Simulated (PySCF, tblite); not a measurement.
# C₇H₁₁GeN: geometry, infrared bands and NMR shifts

Aim: predict the infrared bands and NMR shifts of C₇H₁₁GeN (`C=CC[C]1=CC=[CH][Ge@H]1[NH2]`).

Programs: tblite 0.8.0 and PySCF 2.14.0, with density-fitted response routines of our own. Each step states its level of theory. These are calculated values for one molecule in the gas phase, unless marked as measured. Atoms count from 0, in the outputs and in this text.

### Step 1. The starting structure

20 atoms, charge 0, multiplicity 1; geometry from: force field or distance geometry start.

Bonds of the start (Å): C0–C1 1.35, C1–C2 1.50, C2–C3 1.51, C3–C4 1.32, C4–C5 1.48, C5–C6 1.32, C6–Ge7 1.91, Ge7–N8 1.87, Ge7–C3 1.91, C0–H9 1.09, C0–H10 1.08, C1–H11 1.07, C2–H12 1.12, C2–H13 1.10, C4–H14 1.09, C5–H15 1.07, C6–H16 1.08, Ge7–H17 1.54, N8–H18 1.04, N8–H19 1.04.

### Step 2. Optimising the geometry with GFN2-xTB

What the job is given:

```
{"job": {"kind": "relax", "xc": "GFN2-xTB", "basis": "xTB"}, "charge": 0, "multiplicity": 1}
C      2.557000    -0.577900    -0.709800
C      2.174000     0.713500    -0.713100
C      1.255300     1.253600     0.343400
C     -0.151000     0.759300     0.125000
C     -0.915200     1.060000    -0.905300
C     -2.263300     0.460800    -0.904900
C     -2.532100    -0.299500     0.146000
Ge    -1.054800    -0.387200     1.355500
N     -0.304500    -2.100700     1.376800
H      2.177700    -1.265800     0.049300
H      3.223500    -0.943500    -1.474300
H      2.566400     1.373900    -1.463200
H      1.235600     2.368100     0.292900
H      1.613800     0.971600     1.348100
H     -0.578500     1.716200    -1.710600
H     -2.977500     0.630700    -1.683000
H     -3.475900    -0.808000     0.294100
H     -1.321200     0.212500     2.751900
H     -0.231400    -2.402600     0.386800
H     -1.003200    -2.724300     1.836900
```

The run is started by

```console
$ OMP_NUM_THREADS=1 python probes_run.py task.json out
```

The driver reads the jobs from task.json and runs them one after another.

The program printed:

```text
step      E/eV     max force
  0    -689.11147    1.904
  1    -689.22051    1.472
  2    -689.27230    0.627
  3    -689.30095    0.530
  4    -689.33440    0.492
  5    -689.36193    0.367
  6    -689.38431    0.253
  7    -689.39750    0.265
  8    -689.40757    0.312
  9    -689.41620    0.226
 10    -689.42361    0.192
 11    -689.42894    0.165
 12    -689.43248    0.165
 13    -689.43561    0.139
 14    -689.43922    0.166
 15    -689.44279    0.170
 16    -689.44582    0.138
 17    -689.44815    0.121
 18    -689.45005    0.103
 19    -689.45172    0.114
 20    -689.45314    0.083
 21    -689.45429    0.060
 22    -689.45524    0.061
 23    -689.45615    0.072
 24    -689.45721    0.076
 25    -689.45850    0.090
 26    -689.45996    0.085
 27    -689.46133    0.081
 28    -689.46244    0.067
 29    -689.46345    0.076
 30    -689.46456    0.080
 31    -689.46574    0.092
 32    -689.46686    0.081
 33    -689.46786    0.084
 34    -689.46878    0.071
 35    -689.46964    0.067
 36    -689.47038    0.063
 37    -689.47108    0.070
 38    -689.47194    0.081
 39    -689.47309    0.096
 40    -689.47442    0.122
 41    -689.47575    0.103
 42    -689.47705    0.087
 43    -689.47851    0.103
 44    -689.48021    0.105
 45    -689.48186    0.105
 46    -689.48316    0.092
 47    -689.48433    0.095
 48    -689.48561    0.107
 49    -689.48691    0.107
 50    -689.48778    0.084
 51    -689.48831    0.072
 52    -689.48883    0.059
 53    -689.48954    0.046
 54    -689.49009    0.044
 55    -689.49075    0.050
 56    -689.49111    0.051
 57    -689.49137    0.042
 58    -689.49161    0.032
 59    -689.49188    0.037
 60    -689.49218    0.045
 61    -689.49254    0.050
 62    -689.49300    0.059
 63    -689.49351    0.051
 64    -689.49401    0.059
 65    -689.49451    0.074
 66    -689.49497    0.050
 67    -689.49547    0.050
 68    -689.49593    0.045
 69    -689.49632    0.045
 70    -689.49674    0.058
 71    -689.49744    0.062
 72    -689.49826    0.064
 73    -689.49916    0.073
 74    -689.50004    0.067
 75    -689.50092    0.066
 76    -689.50128    0.097
 77    -689.50224    0.051
 78    -689.50268    0.047
 79    -689.50333    0.038
 80    -689.50363    0.058
 81    -689.50425    0.056
 82    -689.50466    0.043
 83    -689.50500    0.040
 84    -689.50529    0.040
 85    -689.50567    0.040
 86    -689.50608    0.065
 87    -689.50642    0.042
 88    -689.50674    0.053
 89    -689.50708    0.047
 90    -689.50750    0.046
 91    -689.50776    0.034
 92    -689.50802    0.040
 93    -689.50827    0.041
 94    -689.50865    0.051
 95    -689.50923    0.055
 96    -689.50977    0.051
 97    -689.51024    0.047
 98    -689.51078    0.052
 99    -689.51145    0.070
100    -689.51220    0.058
101    -689.51278    0.075
102    -689.51333    0.046
103    -689.51374    0.046
104    -689.51424    0.046
105    -689.51454    0.033
106    -689.51480    0.028
107    -689.51496    0.030
108    -689.51513    0.037
109    -689.51533    0.043
110    -689.51557    0.039
111    -689.51580    0.030
112    -689.51599    0.036
113    -689.51619    0.047
114    -689.51641    0.058
115    -689.51658    0.040
116    -689.51679    0.035
117    -689.51691    0.027
118    -689.51700    0.022
119    -689.51707    0.027
120    -689.51719    0.032
121    -689.51731    0.029
122    -689.51741    0.029
123    -689.51751    0.026
124    -689.51765    0.038
125    -689.51786    0.040
126    -689.51814    0.038
127    -689.51846    0.042
128    -689.51880    0.037
129    -689.51917    0.050
130    -689.51955    0.047
131    -689.51989    0.042
132    -689.52018    0.051
133    -689.52046    0.036
134    -689.52080    0.034
135    -689.52098    0.030
136    -689.52126    0.036
137    -689.52146    0.034
138    -689.52167    0.038
139    -689.52185    0.041
140    -689.52199    0.046
141    -689.52213    0.022
142    -689.52226    0.022
143    -689.52235    0.026
144    -689.52250    0.028
145    -689.52260    0.025
146    -689.52268    0.018
147    -689.52273    0.017
148    -689.52277    0.014
149    -689.52281    0.016
150    -689.52284    0.013
151    -689.52288    0.012
152    -689.52291    0.013
153    -689.52295    0.013
154    -689.52300    0.016
155    -689.52305    0.017
156    -689.52311    0.018
157    -689.52317    0.018
158    -689.52324    0.021
159    -689.52333    0.017
160    -689.52345    0.021
161    -689.52359    0.029
162    -689.52373    0.035
163    -689.52386    0.030
164    -689.52396    0.026
165    -689.52407    0.020
166    -689.52417    0.021
167    -689.52432    0.032
168    -689.52449    0.033
169    -689.52471    0.026
170    -689.52487    0.026
171    -689.52490    0.046
172    -689.52505    0.022
173    -689.52510    0.016
174    -689.52519    0.013
175    -689.52524    0.017
176    -689.52528    0.012
177    -689.52531    0.011
178    -689.52534    0.016
179    -689.52536    0.010
```

Relaxation path: (not every step is listed)

```tsv
step	energy from step 0 (eV)	largest force (eV/Å)
0	0.0000	1.9043
1	-0.1090	1.4722
2	-0.1608	0.6272
3	-0.1895	0.5298
4	-0.2229	0.4920
5	-0.2505	0.3665
6	-0.2728	0.2530
7	-0.2860	0.2653
8	-0.2961	0.3121
24	-0.3457	0.0762
40	-0.3629	0.1216
56	-0.3796	0.0507
72	-0.3868	0.0642
88	-0.3953	0.0533
104	-0.4028	0.0459
120	-0.4057	0.0320
136	-0.4098	0.0358
152	-0.4114	0.0128
168	-0.4130	0.0328
174	-0.4137	0.0134
175	-0.4138	0.0166
176	-0.4138	0.0118
177	-0.4138	0.0109
178	-0.4139	0.0160
179	-0.4139	0.0102
```

Distances of close pairs at the start and the end, largest changes first:

```tsv
bond	before (Å)	after (Å)	change (Å)
C3–Ge7	1.909	1.974	+0.065
C6–Ge7	1.911	1.974	+0.062
Ge7–N8	1.871	1.823	-0.048
N8–H19	1.043	1.010	-0.033
Ge7–H17	1.543	1.511	-0.032
C0–C1	1.347	1.319	-0.028
N8–H18	1.038	1.011	-0.027
C2–H12	1.116	1.095	-0.021
```

The final coordinates are the input of the step that follows.

### Step 3. Vibrational analysis with GFN2-xTB

What the job is given:

```
{"job": {"kind": "ir", "xc": "GFN2-xTB", "basis": "xTB"}, "charge": 0, "multiplicity": 1}
C      2.881170    -0.581147    -0.013555
C      2.046052     0.215473    -0.652576
C      1.230129     1.286103     0.008024
C     -0.203876     0.862463     0.011467
C     -1.155382     1.378172    -0.774424
C     -2.503764     0.824992    -0.681461
C     -2.723203    -0.170535     0.181001
Ge    -1.022234    -0.567144     1.099794
N     -0.204744    -2.181685     0.880523
H      3.048602    -0.489336     1.046768
H      3.436390    -1.352934    -0.519490
H      1.881739     0.106352    -1.717133
H      1.342483     2.228113    -0.538371
H      1.575869     1.423640     1.034781
H     -0.974268     2.183499    -1.475063
H     -3.274661     1.243215    -1.316080
H     -3.691934    -0.625279     0.302783
H     -1.029854    -0.365429     2.597218
H     -0.021145    -2.443646    -0.078028
H     -0.642518    -2.964210     1.346250
```

The program printed:

```text
mode    cm-1     km/mol
  1      14.7      0.10
  2      47.4      0.13
  3      91.8      1.62
  4     102.8      0.55
  5     159.8      0.88
  6     192.1     34.90
  7     229.0      8.33
  8     244.6      6.05
  9     358.3     13.00
 10     393.4     19.30
 11     408.8      1.07
 12     437.6     25.38
 13     496.8     11.50
 14     530.9    176.45
 15     547.8     19.72
 16     585.4     29.49
 17     629.1     79.11
 18     667.0     65.35
 19     683.0      3.34
 20     730.3     59.55
 21     752.2     39.24
 22     808.7    111.84
 23     867.0      4.88
 24     891.2     11.56
 25     906.7      2.47
 26     910.4      0.19
 27     960.4      7.37
 28    1015.5     12.74
 29    1024.5      2.36
 30    1061.8      5.80
 31    1101.7      3.89
 32    1168.8      6.37
 33    1190.0      0.79
 34    1247.5      0.19
 35    1262.0      0.22
 36    1292.7      7.74
 37    1302.4      1.36
 38    1411.1      2.87
 39    1459.4      1.01
 40    1486.6     25.38
 41    1564.3     21.31
 42    1639.9      4.20
 43    1714.4     13.95
 44    1915.8    452.94
 45    2934.4     49.77
 46    2966.2     26.17
 47    3033.3     27.15
 48    3043.6    110.25
 49    3050.1     47.36
 50    3084.6     58.84
 51    3099.1     18.94
 52    3123.7     54.84
 53    3417.6      1.65
 54    3446.8      2.45
```

The strongest bands and the atoms that carry them (share of the mass-weighted mode):

```tsv
cm⁻¹	km/mol	atoms
531	176.4	N8 37 %, H17 20 %, H18 17 %, H19 13 %
629	79.1	H17 49 %, H18 20 %
667	65.3	H19 27 %, N8 16 %, H17 12 %
730	59.5	H16 54 %, H15 12 %, H14 11 %, C5 10 %
809	111.8	H18 38 %, H19 27 %, H17 20 %, N8 12 %
1916	452.9	H17 98 %
3044	110.2	H14 48 %, H15 42 %
3085	58.8	H16 90 %
```

### Step 4. Nuclear shieldings: PBE0/pcSseg-1

The job, as its differences from that of step 3:

```diff
@@ -1,2 +1,2 @@
-{"job": {"kind": "ir", "xc": "GFN2-xTB", "basis": "xTB"}, "charge": 0, "multiplicity": 1}
+{"job": {"kind": "nmr", "xc": "PBE0", "basis": "pcSseg-1"}, "charge": 0, "multiplicity": 1}
 C      2.881170    -0.581147    -0.013555
```

Method: GIAO PBE0/pcSseg-1 NMR shielding, non-relativistic, gas phase.

The program printed:

```text
coarse grid: 75992 points
cycle   1  E = -2404.0275981425  dE =  5.425e-01  |g| = 1.010e+00  |ddm| = 4.310e+00
cycle   2  E = -2403.9784867980  dE =  4.911e-02  |g| = 1.098e+00  |ddm| = 1.299e+00
cycle   3  E = -2404.1432797074  dE = -1.648e-01  |g| = 1.237e-01  |ddm| = 7.970e-01
cycle   4  E = -2404.1455501754  dE = -2.270e-03  |g| = 6.257e-02  |ddm| = 1.357e-01
cycle   5  E = -2404.1464003757  dE = -8.502e-04  |g| = 1.016e-02  |ddm| = 5.768e-02
cycle   6  E = -2404.1464220063  dE = -2.163e-05  |g| = 4.541e-03  |ddm| = 1.459e-02
cycle   7  E = -2404.1464271310  dE = -5.125e-06  |g| = 1.632e-03  |ddm| = 5.517e-03
final grid: 161584 points
cycle   8  E = -2404.1464720164  dE =  1.543e-06  |g| = 2.957e-03  |ddm| = 4.473e-03
cycle   9  E = -2404.1464654816  dE =  6.535e-06  |g| = 5.770e-03  |ddm| = 7.673e-03
cycle  10  E = -2404.1464742687  dE = -8.787e-06  |g| = 3.197e-04  |ddm| = 5.214e-03
cycle  11  E = -2404.1464742931  dE = -2.445e-08  |g| = 4.341e-05  |ddm| = 3.338e-04
cycle  12  E = -2404.1464742935  dE = -4.211e-10  |g| = 9.826e-06  |ddm| = 4.520e-05
converged SCF energy = -2404.1464742935

GIAO shielding tensors (ppm)
atom      isotropic    diamagn.    paramagn.     s11        s22        s33       span
  0 C       62.508     253.282    -190.774    -49.021     78.621    157.924    206.946
  1 C       44.528     257.714    -213.186    -75.732     56.863    152.452    228.184
  2 C      141.292     244.828    -103.536    123.464    146.909    153.504     30.040
  3 C       36.736     264.193    -227.458    -64.849     19.177    155.879    220.729
  4 C       42.508     253.296    -210.788    -62.714     62.351    127.887    190.601
  5 C       35.527     254.216    -218.689    -81.935     45.046    143.470    225.405
  6 C       48.850     263.472    -214.622    -55.879     38.741    163.687    219.566
  7 Ge    1357.664    2754.661   -1396.996   1228.445   1416.804   1427.744    199.299
  8 N      255.601     318.273     -62.672    222.460    255.734    288.609     66.149
  9 H       26.128      31.186      -5.058     21.837     26.369     30.179      8.342
 10 H       26.354      29.192      -2.838     22.916     26.096     30.050      7.134
 11 H       26.048      32.752      -6.704     22.742     26.979     28.424      5.682
 12 H       28.322      30.994      -2.672     24.531     27.269     33.165      8.633
 13 H       28.470      31.511      -3.042     25.629     27.150     32.629      7.000
 14 H       25.086      33.653      -8.567     22.267     24.109     28.882      6.615
 15 H       24.674      29.969      -5.295     22.934     23.440     27.649      4.715
 16 H       25.579      31.358      -5.778     24.014     25.389     27.335      3.321
 17 H       26.535      29.116      -2.581     20.281     21.249     38.075     17.794
 18 H       31.945      33.726      -1.781     24.039     28.438     43.358     19.319
 19 H       31.511      30.026       1.485     23.088     26.892     44.554     21.466
```

It took 54 s on 1 thread of Arm Neoverse V2, shared host; peak memory 0.97 GiB.

The references, computed at this level on geometries of the same kind, shield at (ppm): ¹H TMS 31.72, ¹³C TMS 186.9, ¹⁵N NH3 267.7, ⁷³Ge GeMe4 1331. Their shielding less the atom's gives the shift. The references are single molecules in the gas phase, so shifts against H2O, NH3, PH3, H3PO4 or CFCl3 are not on the usual liquid scales and can be off by tens of ppm. Atoms listed in one row are averaged.

```tsv
atoms	environment	σ (ppm)	δ (ppm)
C5	alkene CH	35.5	151.4
C3	fully substituted alkene carbon	36.7	150.2
C4	alkene CH	42.5	144.4
C1	alkene CH	44.5	142.4
C6	alkene CH	48.8	138.1
C0	terminal =CH2 carbon	62.5	124.4
C2	allylic sp3 CH2	141.3	45.6
H15	hydrogen on an alkene CH	24.67	7.04
H14	hydrogen on an alkene CH	25.09	6.63
H16	hydrogen on an alkene CH	25.58	6.14
H11	hydrogen on an alkene CH	26.05	5.67
H9	hydrogen on a terminal =CH2 carbon	26.13	5.59
H10	hydrogen on a terminal =CH2 carbon	26.35	5.36
H17	hydrogen on a germanium bonded to 2 C, N, in a 5-membered ring	26.53	5.18
H12	hydrogen on an allylic sp3 CH2	28.32	3.40
H13	hydrogen on an allylic sp3 CH2	28.47	3.25
H18, H19	hydrogen on a nitrogen bonded to Ge	31.73	-0.01
Ge7	germanium bonded to 2 C, N, H, in a 5-membered ring	1358	-27
N8	nitrogen bonded to Ge, 2 H	255.6	12.1
```

Charges from the same density, by scheme (e):

```tsv
atoms	Mulliken	IAO	Hirshfeld	ESP fit
C0	-0.13	-0.31	-0.10	-0.63
C1	-0.24	-0.13	-0.04	0.09
C2	-0.07	-0.26	-0.07	-0.30
C3	-0.55	-0.22	-0.07	-0.14
C4	-0.03	-0.17	-0.06	-0.20
C5	-0.05	-0.14	-0.05	0.03
C6	-0.44	-0.43	-0.16	-0.64
Ge7	1.01	0.87	0.40	0.81
N8	-0.66	-0.79	-0.32	-0.96
```

Mayer bond orders: C0–C1 1.97, C1–C2 1.02, C2–C3 1.04, C3–C4 1.75, C4–C5 1.09, C5–C6 1.79, C6–Ge7 0.82, Ge7–N8 0.98, Ge7–C3 0.81.

Ring of atoms C3, C4, C5, C6, Ge7: NICS(0) 1.2, NICS(1) -1.1, NICS(1)zz 4.0 ppm (means of both faces).

### Step 5. Summary of results

| quantity | value |
| --- | --- |
| strongest single infrared mode (GFN2-xTB) | 1916 cm⁻¹, 453 km/mol |
| zero-point energy (GFN2-xTB) | 96.8 kcal/mol |
| ¹³C shifts against TMS (PBE0/pcSseg-1) | 151.4, 150.2, 144.4, 142.4, 138.1, 124.4, 45.6 ppm |
| ¹H shifts against TMS (PBE0/pcSseg-1, means over atoms taken as alike) | 7.04, 6.63, 6.14, 5.67, 5.59, 5.36, 5.18, 3.40, 3.25, -0.01 ppm |
| ⁷³Ge shifts against GeMe4 (PBE0/pcSseg-1) | -27 ppm |
| ¹⁵N shifts against NH3 (PBE0/pcSseg-1) | 12.1 ppm |

Relaxing lowered the energy by 0.414 eV in 179 steps; the close pair that moved most is C3–Ge7, from 1.909 to 1.974 Å. All 54 modes are real, so the xTB geometry is a minimum. The strongest single mode, at 1916 cm⁻¹, moves mainly H17. GFN2-xTB is a fitted tight-binding method: band positions and strengths are rough. Its intensities can rank the bands wrongly. Spin-orbit coupling is left out, which matters for shieldings and couplings at and beside the heavy atoms.
